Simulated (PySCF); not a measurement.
# H6N2Ra (Ra(NH3)22+): the cost of one run

Method: B3LYP, Ra CRENBL with ECP78, N def2-SVP, H def2-SVP; scalar-relativistic core potentials, no spin–orbit coupling; program: PySCF 2.14.0.

### Step 1. The starting structure

9 atoms, charge 2, spin multiplicity 1.

Bond lengths: Ra1–N2 2.890 Å, Ra1–N6 2.890 Å, N2–H3 1.020 Å, N2–H4 1.020 Å, N2–H5 1.020 Å, N6–H7 1.020 Å, N6–H8 1.020 Å, N6–H9 1.020 Å. Angles: N2–Ra1–N6 180.0°, Ra1–N2–H3 113.0°, Ra1–N2–H4 113.0°, Ra1–N2–H5 113.0°, H3–N2–H4 105.8°, H3–N2–H5 105.8°, H4–N2–H5 105.8°, Ra1–N6–H7 113.0°, Ra1–N6–H8 113.0°, Ra1–N6–H9 113.0°, H7–N6–H8 105.8°, H7–N6–H9 105.8°, H8–N6–H9 105.8°.

Coordinates:

```xyz
9
charge 2, multiplicity 1
Ra    0.0000    0.0000    0.0000
N     0.0000    0.0000    2.8900
H     0.8133    0.4696    3.2880
H    -0.8133    0.4696    3.2880
H     0.0000   -0.9392    3.2880
N     0.0000    0.0000   -2.8900
H     0.8133   -0.4696   -3.2880
H    -0.8133   -0.4696   -3.2880
H     0.0000    0.9392   -3.2880
```

Formal oxidation states: Ra +2.

### Step 2. SCF at the start, singlet

run.py (the lines that set the calculation)

```python
mol = gto.M(atom='''
Ra     0.00000     0.00000     0.00000
N      0.00000     0.00000     2.89000
H      0.81330     0.46960     3.28800
H     -0.81330     0.46960     3.28800
H      0.00000    -0.93920     3.28800
N      0.00000     0.00000    -2.89000
H      0.81330    -0.46960    -3.28800
H     -0.81330    -0.46960    -3.28800
H      0.00000     0.93920    -3.28800''',
    basis={'Ra': 'CRENBL', 'N': 'def2-SVP', 'H': 'def2-SVP'},
    ecp={'Ra': 'CRENBL'},
    charge=2, spin=0)
mf = dft.RKS(mol, xc='B3LYP')
mf.grids.atom_grid = (50, 194)
mf = mf.density_fit()  # fitting sets: Ra AutoAux, N def2-universal-JKFIT, H def2-universal-JKFIT
mf.conv_tol = 1e-08; mf.max_cycle = 55
mf.kernel(dm0)  # dm0: free metal ions and neutral atoms
```

Run with:

```
$ OMP_NUM_THREADS=2 python run.py
```

Q: Estimate wall time and peak memory on 2 threads of Intel Xeon Platinum 8375C at 2.90GHz (Ice Lake), shared host.

About 2 s, with a peak of 0.55 GiB.
